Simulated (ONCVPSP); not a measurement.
# Ru: generating and testing an ONCV potential

Do these settings give a usable potential? It is generated, then checked for transferability, scattering, ghosts and hardness.

Method: ONCVPSP 4.0.1.1 (patched build), PBE, scalar-relativistic.

### Step 1. The design

Typed settings, in words:

```json
{
  "element": "ruthenium (Ru, Z = 44)",
  "type": "optimised norm-conserving Vanderbilt (ONCV)",
  "frozen core": "[Kr]",
  "valence charge": "8",
  "reference configuration": "4d7 5s1",
  "partial waves": "5s: rc 2.95 bohr, ncon 5, nbas 8, qcut 2.3 1/bohr, 2 projectors, debl 1.5 Ha; p scattering state at 0.04 Ha: rc 2.55 bohr, ncon 3, nbas 7, qcut 3.3 1/bohr, 1 projector; 4d: rc 2.30 bohr, ncon 4, nbas 9, qcut 5.6 1/bohr, 2 projectors, debl 1.9 Ha",
  "local potential": "polynomial inside 1.75 bohr (lpopt 5, dvloc0 0 Ha)",
  "core correction": "not asked for"
}
```

The nodes and maxima of the atom's own shells, from an earlier all-electron run, set the scale for the radii.

All-electron outer shells of the reference configuration (PBE, scalar-relativistic, ld1.x):

```
shell  level (eV)  outermost node (bohr)  outermost maximum (bohr)
   4p      -46.42                   0.49                      0.98
   4d       -5.20                   0.48                      1.21
   5s       -4.24                   1.24                      2.73
   5p       -0.91                   1.41                      3.97
```

### Step 2. The generation run

Ru.dat

```
# ATOM AND REFERENCE CONFIGURATION
# atsym  z   nc   nv     iexc    psfile
  Ru 44.00    8    2        4      upf
#
#   n    l    f
    1    0    2.00
    2    0    2.00
    2    1    6.00
    3    0    2.00
    3    1    6.00
    3    2   10.00
    4    0    2.00
    4    1    6.00
    4    2    7.00
    5    0    1.00
#
# PSEUDOPOTENTIAL AND OPTIMIZATION
# lmax
    2
#
#   l,   rc,      ep,       ncon, nbas, qcut
    0    2.95    0.00    5    8    2.30
    1    2.55    0.04    3    7    3.30
    2    2.30    0.00    4    9    5.60
#
# LOCAL POTENTIAL
# lloc, lpopt,  rc(5),   dvloc0
    4    5    1.75    0.00
#
# VANDERBILT-KLEINMAN-BYLANDER PROJECTORs
# l, nproj, debl
    0    2    1.50
    1    1    1.80
    2    2    1.90
#
# MODEL CORE CHARGE
# icmod, fcfact, rcfact
    0    0.00    0.00
#
# LOG DERIVATIVE ANALYSIS
# epsh1, epsh2, depsh
   -2.00    5.00    0.02
#
# OUTPUT GRID
# rlmax, drl
    6.00    0.01
#
# TEST CONFIGURATIONS
# ncnf
    4
# nvcnf
#   n    l    f
    2
    4    2    7.00
    5    0    0.00
#
    2
    4    2    6.00
    5    0    0.00
#
    2
    4    2    5.00
    5    0    0.00
#
    3
    4    2    7.00
    5    0    0.00
    5    1    1.00
#
```

The run is started by

```
$ oncvpsp.x < Ru.dat > Ru.out
```

What the program wrote to Ru.out (without the consistency checks and plot data):

```text
ONCVPSP  (Optimized Norm-Conservinng Vanderbilt PSeudopotential)
scalar-relativistic version 4.0.1.1, modified

#   n    l    f        energy (Ha)
    1    0    2.00    -8.0619226E+02
    2    0    2.00    -1.1591338E+02
    2    1    6.00    -1.0381142E+02
    3    0    2.00    -2.0412248E+01
    3    1    6.00    -1.6435177E+01
    3    2   10.00    -1.0036845E+01
    4    0    2.00    -2.8065926E+00
    4    1    6.00    -1.7057633E+00
    4    2    7.00    -1.9118430E-01
    5    0    1.00    -1.5580714E-01

Reference configufation results
  iterations    32
  all-electron total energy (Ha)   -4.53075259D+03

Begin loop to  construct optimized pseudo wave functions
and semi-local pseudopoentials for all angular momenta

   Wellstate for l =  0  n =  7
     eigenvalue =   1.3442
     asymptotic potential =   1.8442
     half-point radius =  5.4148

Calculating optimized projector #   1

 for l=   0

    Fraction of norm inside rc  0.426770
    Optimizing pswf for qcut=   2.30 a_B^-1,  ecut=   2.65 Ha
    Residual kinetic energy error=  2.49D-03 Ha

    Energy error per electron        Cutoff
         Ha          eV             Ha
         0.01000     0.27211        1.79
         0.00100     0.02721        4.59
         0.00010     0.00272       14.79
         0.00001     0.00027       18.26

Calculating optimized projector #   2

 for l=   0

    Fraction of norm inside rc  0.170188
    Optimizing pswf for qcut=   2.30 a_B^-1,  ecut=   2.65 Ha
    Residual kinetic energy error=  7.41D-02 Ha

    Energy error per electron        Cutoff
         Ha          eV             Ha
         0.01000     0.27211        4.03
         0.00100     0.02721       10.25
         0.00010     0.00272       18.66
         0.00001     0.00027       22.02

   Wellstate for l =  1  n =  5
     eigenvalue =   0.0400
     asymptotic potential =   0.5400
     half-point radius =  6.0420

Calculating optimized projector #   1

 for l=   1

    Fraction of norm inside rc  0.178477
    Optimizing pswf for qcut=   3.30 a_B^-1,  ecut=   5.43 Ha
    Residual kinetic energy error=  2.28D-05 Ha

    Energy error per electron        Cutoff
         Ha          eV             Ha
         0.01000     0.27211        0.88
         0.00100     0.02721        2.69
         0.00010     0.00272        3.96
         0.00001     0.00027       22.27

   Wellstate for l =  2  n =  6
     eigenvalue =   1.7088
     asymptotic potential =   2.2088
     half-point radius =  4.2716

Calculating optimized projector #   1

 for l=   2

    Fraction of norm inside rc  0.809973
    Optimizing pswf for qcut=   5.61 a_B^-1,  ecut=  15.73 Ha
    Residual kinetic energy error=  1.14D-04 Ha

    Energy error per electron        Cutoff
         Ha          eV             Ha
         0.01000     0.27211       11.22
         0.00100     0.02721       13.64
         0.00010     0.00272       17.28
         0.00001     0.00027       54.98

Calculating optimized projector #   2

 for l=   2

    Fraction of norm inside rc  0.199712
    Optimizing pswf for qcut=   5.61 a_B^-1,  ecut=  15.73 Ha
    Residual kinetic energy error=  7.97D-04 Ha

    Energy error per electron        Cutoff
         Ha          eV             Ha
         0.01000     0.27211       12.68
         0.00100     0.02721       15.74
         0.00010     0.00272       39.18
         0.00001     0.00027       71.82

Construct Vanderbilt / Kleinmman-Bylander projectors

B matrix Hermiticity error, ll=   0
   1   2   -5.7031E-05

  Orthonormal projector coefficients  5.1208E+00  6.2324E-01

B matrix Hermiticity error, ll=   2
   1   2   -1.4826E-04

  Orthonormal projector coefficients -1.4909E+00 -7.0825E-01

Pseudoatom total energy  -15.839684

Diagnostic tests using Vanderbilt-Kleinman-Bylander pseudopotentials
  1 or more projectors used as specified by nproj input data

   l    rcore       rmatch      e in        delta e   norm test  slope test

   0   2.9669288   3.0570112  -0.1558071  -0.0000004   0.9999936   0.9999973
   0   2.9669288   3.0570112   1.3441929   0.0000088   1.0000923   1.0000923

   1   2.5548041   2.6323735   0.0400000  -0.0000810   1.0000451   1.0000451

   2   2.3077669   2.3778357  -0.1911843  -0.0000013   1.0000718   1.0000755
   2   2.3077669   2.3778357   1.7088157   0.0000217   1.0001083   1.0001083

 Testing for bound ghosts
   n   l    E NL Schr. Eq   E Basis Diag.   E Cutoff

   1   0       -0.155808       -0.154478     29.65

       1                       -0.005146     23.23  WARNING - GHOST(-)

   3   2       -0.191186       -0.190749     83.31

 Testing for highly-localized positive-energy ghosts
       l    <radius>/rc     E Basis Diag.   E Cutoff

       0        0.373722        0.100819     29.65  WARNING - GHOST(+)

       1        0.571666        0.251623     23.23  WARNING - GHOST(+)

Test configuration 0

   n   l     f        eae           eps        diff
   1   0  2.0000 -806.19226258
   2   0  2.0000 -115.91337527
   2   1  6.0000 -103.81142209
   3   0  2.0000  -20.41224764
   3   1  6.0000  -16.43517702
   3   2 10.0000  -10.03684495
   4   0  2.0000   -2.80659264
   4   1  6.0000   -1.70576332
   4   2  7.0000   -0.19118430   -0.19118557   -1.27D-06
   5   0  1.0000   -0.15580714   -0.15580757   -4.30D-07

    Total energies and differences
      AE_ref= -4.53075259D+03  AE_tst= -4.53075259D+03  dif=  0.00D+00
      PS_ref= -1.58396843D+01  PS_tst= -1.58396843D+01  dif=  8.88D-15
      PSP excitation error= -8.88D-15

Test configuration 1

   n   l     f        eae           eps        diff
   1   0  2.0000 -806.46376883
   2   0  2.0000 -116.18083304
   2   1  6.0000 -104.07911963
   3   0  2.0000  -20.68091432
   3   1  6.0000  -16.70382927
   3   2 10.0000  -10.30517050
   4   0  2.0000   -3.07860716
   4   1  6.0000   -1.97905601
   4   2  7.0000   -0.46095259   -0.45958042    1.37D-03

    Total energies and differences
      AE_ref= -4.53075259D+03  AE_tst= -4.53048460D+03  dif=  2.68D-01
      PS_ref= -1.58396843D+01  PS_tst= -1.55722358D+01  dif=  2.67D-01
      PSP excitation error=  5.45D-04

Test configuration 2

psatom: WARNING lschvkbb convergence error n,l,iter=   1   0  34
ea(ii),et,emin,emax -4.646729E-01 -4.779536E-01 -4.779536E-01 -4.779536E-01
run_config: WARNING for fully non-local PS atom, stg. 1
 WARNING no output for configuration 3

Test configuration 3

psatom: WARNING lschvkbb convergence error n,l,iter=   1   0  23
ea(ii),et,emin,emax -4.587818E-01 -4.764896E-01 -4.764896E-01 -4.764896E-01
run_config: WARNING for fully non-local PS atom, stg. 1
 WARNING no output for configuration 4

Test configuration 4

psatom: WARNING lschvkbb convergence error n,l,iter=   2   1  50
ea(ii),et,emin,emax -7.368856E-02 -8.105742E-02 -8.105742E-02 -8.105742E-02
run_config: WARNING for fully non-local PS atom, stg. 2
 WARNING no output for configuration 5
```

Wall time 5 s (1 thread of Neoverse-N1, shared host).

Partial waves on a coarse radial grid (AE all-electron, PS pseudo):

| r (bohr) | 5s AE | 5s PS | 4d AE | 4d PS |
| --- | --- | --- | --- | --- |
| 0.148 | -0.0455 | 0.0071 | -0.2819 | 0.0057 |
| 0.295 | 0.1683 | 0.0175 | -0.3627 | 0.0423 |
| 0.443 | 0.0343 | 0.0334 | -0.0933 | 0.1290 |
| 0.590 | -0.1625 | 0.0550 | 0.2403 | 0.2649 |
| 0.738 | -0.2614 | 0.0817 | 0.5102 | 0.4342 |
| 0.885 | -0.2507 | 0.1124 | 0.6850 | 0.6044 |
| 1.033 | -0.1666 | 0.1474 | 0.7775 | 0.7456 |
| 1.180 | -0.0485 | 0.1875 | 0.8087 | 0.8333 |
| 1.328 | 0.0784 | 0.2344 | 0.8003 | 0.8622 |
| 1.475 | 0.1970 | 0.2877 | 0.7685 | 0.8397 |
| 1.623 | 0.3014 | 0.3464 | 0.7238 | 0.7816 |
| 1.770 | 0.3877 | 0.4059 | 0.6737 | 0.7078 |
| 1.918 | 0.4571 | 0.4623 | 0.6217 | 0.6347 |
| 2.065 | 0.5099 | 0.5104 | 0.5710 | 0.5734 |
| 2.213 | 0.5489 | 0.5484 | 0.5223 | 0.5224 |
| 2.360 | 0.5753 | 0.5750 | 0.4770 | 0.4770 |
| 2.508 | 0.5915 | 0.5914 | 0.4347 | 0.4346 |
| 2.655 | 0.5989 | 0.5989 | 0.3960 | 0.3959 |
| 2.802 | 0.5993 | 0.5993 | 0.3604 | 0.3604 |
| 2.950 | 0.5938 | 0.5938 | 0.3277 | 0.3277 |
| 3.098 | 0.5836 | 0.5836 | 0.2979 | 0.2979 |
| 3.245 | 0.5698 | 0.5698 | 0.2709 | 0.2709 |
| 3.393 | 0.5531 | 0.5531 | 0.2462 | 0.2461 |
| 3.540 | 0.5344 | 0.5344 | 0.2238 | 0.2238 |
| 3.688 | 0.5140 | 0.5140 | 0.2033 | 0.2033 |
| 3.835 | 0.4927 | 0.4927 | 0.1849 | 0.1848 |

### Step 3. The configuration tests of the same run

3 tests gave no usable energy difference (4d6 5s0; 4d5 5s0; 4d7 5s0 5p1).

The tests as a table, with energies relative to 4d7 5s1.

| valence configuration | charge | ΔE all-electron (eV) | error AE − PS (meV) |
| --- | --- | --- | --- |
| 4d7 5s0 | +1 | 7.292 | +15 |

### Step 4. Scattering by logarithmic derivatives

Taken from the files of the generation run. The phase is arctan(r·R′/R) of the radial function R, unwrapped, with energies in Ha. A pole is an energy at which the radial function vanishes at the test radius. The pseudo phase is shifted by a multiple of π to meet the all-electron one at the reference energy. Levels narrower than the energy grid can be missing from the poles. The last column is the largest difference on the grid between −0.5 and +0.5 Ha.

| channel | radius (bohr) | reference (Ha) | poles AE | poles PS | window around the reference with phases within 0.05 rad (Ha) | largest difference near zero (rad) |
| --- | --- | --- | --- | --- | --- | --- |
| s | 3.00 | -0.16 | 0.57, 3.85 | 0.10, 0.57, 3.71 | below 0.1 | 3.141 |
| p | 2.59 | 0.04 | -1.68, 1.81 | 0.26, 1.95 | -1.2 to 0.2 | 2.917 |
| d | 2.34 | -0.19 | 0.11, 3.88 | 0.11, 3.92 | the whole range | 0.000 |

Phases (rad) along the scan:

| E (Ha) | s AE | s PS | d AE | d PS |
| --- | --- | --- | --- | --- |
| -1.98 | 1.346 | 1.345 | 1.290 | 1.291 |
| -1.62 | 1.307 | 1.306 | 1.246 | 1.247 |
| -1.26 | 1.243 | 1.242 | 1.173 | 1.173 |
| -0.90 | 1.109 | 1.107 | 1.016 | 1.017 |
| -0.54 | 0.659 | 0.656 | 0.402 | 0.403 |
| -0.18 | -0.856 | -0.856 | -1.209 | -1.209 |
| 0.18 | -1.393 | -4.532 | -1.618 | -1.617 |
| 0.54 | -1.561 | -4.702 | -1.812 | -1.811 |
| 0.90 | -1.672 | -4.813 | -2.047 | -2.046 |
| 1.26 | -1.810 | -4.952 | -2.598 | -2.598 |
| 1.62 | -2.186 | -5.327 | -3.710 | -3.710 |
| 1.98 | -3.807 | -6.950 | -4.254 | -4.253 |
| 2.34 | -4.407 | -7.551 | -4.453 | -4.453 |
| 2.70 | -4.556 | -7.701 | -4.555 | -4.553 |
| 3.06 | -4.626 | -7.773 | -4.618 | -4.617 |
| 3.42 | -4.671 | -7.821 | -4.665 | -4.662 |
| 3.78 | -4.706 | -7.861 | -4.703 | -4.699 |
| 4.14 | -4.738 | -7.907 | -4.738 | -4.732 |
| 4.50 | -4.772 | -7.982 | -4.774 | -4.764 |
| 4.86 | -4.817 | -8.278 | -4.815 | -4.800 |

### Step 5. Plane-wave cutoff and ghosts

Read off the output, the cutoffs (Ha) at which the residual kinetic energy of the hardest occupied pseudo-wave falls to 1 and 0.1 mHa per electron: 14 Ha and 17 Ha.

The program's own ghost test: no bound ghost flagged but for a GHOST(-) flag that falls on a real empty level of the atom; GHOST(+) flagged for s at 2.74 eV, p at 6.8 eV.

Cutoff (Ha) at which the first wave of each channel reaches a given error (Ha per electron):

| error | s | p | d |
| --- | --- | --- | --- |
| 1.0e-02 | 1.8 | 0.9 | 11.2 |
| 3.2e-03 | 2.5 | 1.9 | 12.6 |
| 1.0e-03 | 4.6 | 2.7 | 13.6 |
| 3.2e-04 | 11.1 | 3.4 | 14.7 |
| 1.0e-04 | 14.8 | 4.0 | 17.3 |
| 3.2e-05 | 16.7 | 4.9 | 36.2 |
| 1.0e-05 | 18.3 | 22.3 | 55.0 |

### Step 6. Results

| quantity | value |
| --- | --- |
| cutoffs for 1 and 0.1 mHa per electron, occupied waves | 14 Ha and 17 Ha |
| bound ghosts | none found |
| GHOST(+) flags | s at 3 eV, p at 7 eV |
| largest test error (AE − PS) | +15 meV, for 4d7 5s0 (3 tests unsolved) |
| largest phase difference near zero energy, channels read | 3.141 rad |

What this shows: The worst unpolarised test, 4d7 5s0, is off by 15 meV on 7.3 eV; by total energies transferability rates as good where solved. Of the tests 3 gave no usable energy difference, which is a warning in itself. It counts as soft on the atom at that tolerance, with 14 Ha needed at the looser tolerance. At the looser tolerance the 4d wave is the slowest; 5s needs 5 Ha. No bound ghost shows below the valence levels. Of the channels read, s scatters worst near zero energy, by up to 3.14 rad. A step near π is an extra or missing state, not a misfit of shape. The pseudo curves have poles with no partner nearby in the atom's: s at 0.10 Ha, p at 0.26 Ha. At positive energy that is a spurious or a displaced resonance. The program also flags highly localised states, GHOST(+) (s, p). All of this concerns the isolated atom, not yet a solid.
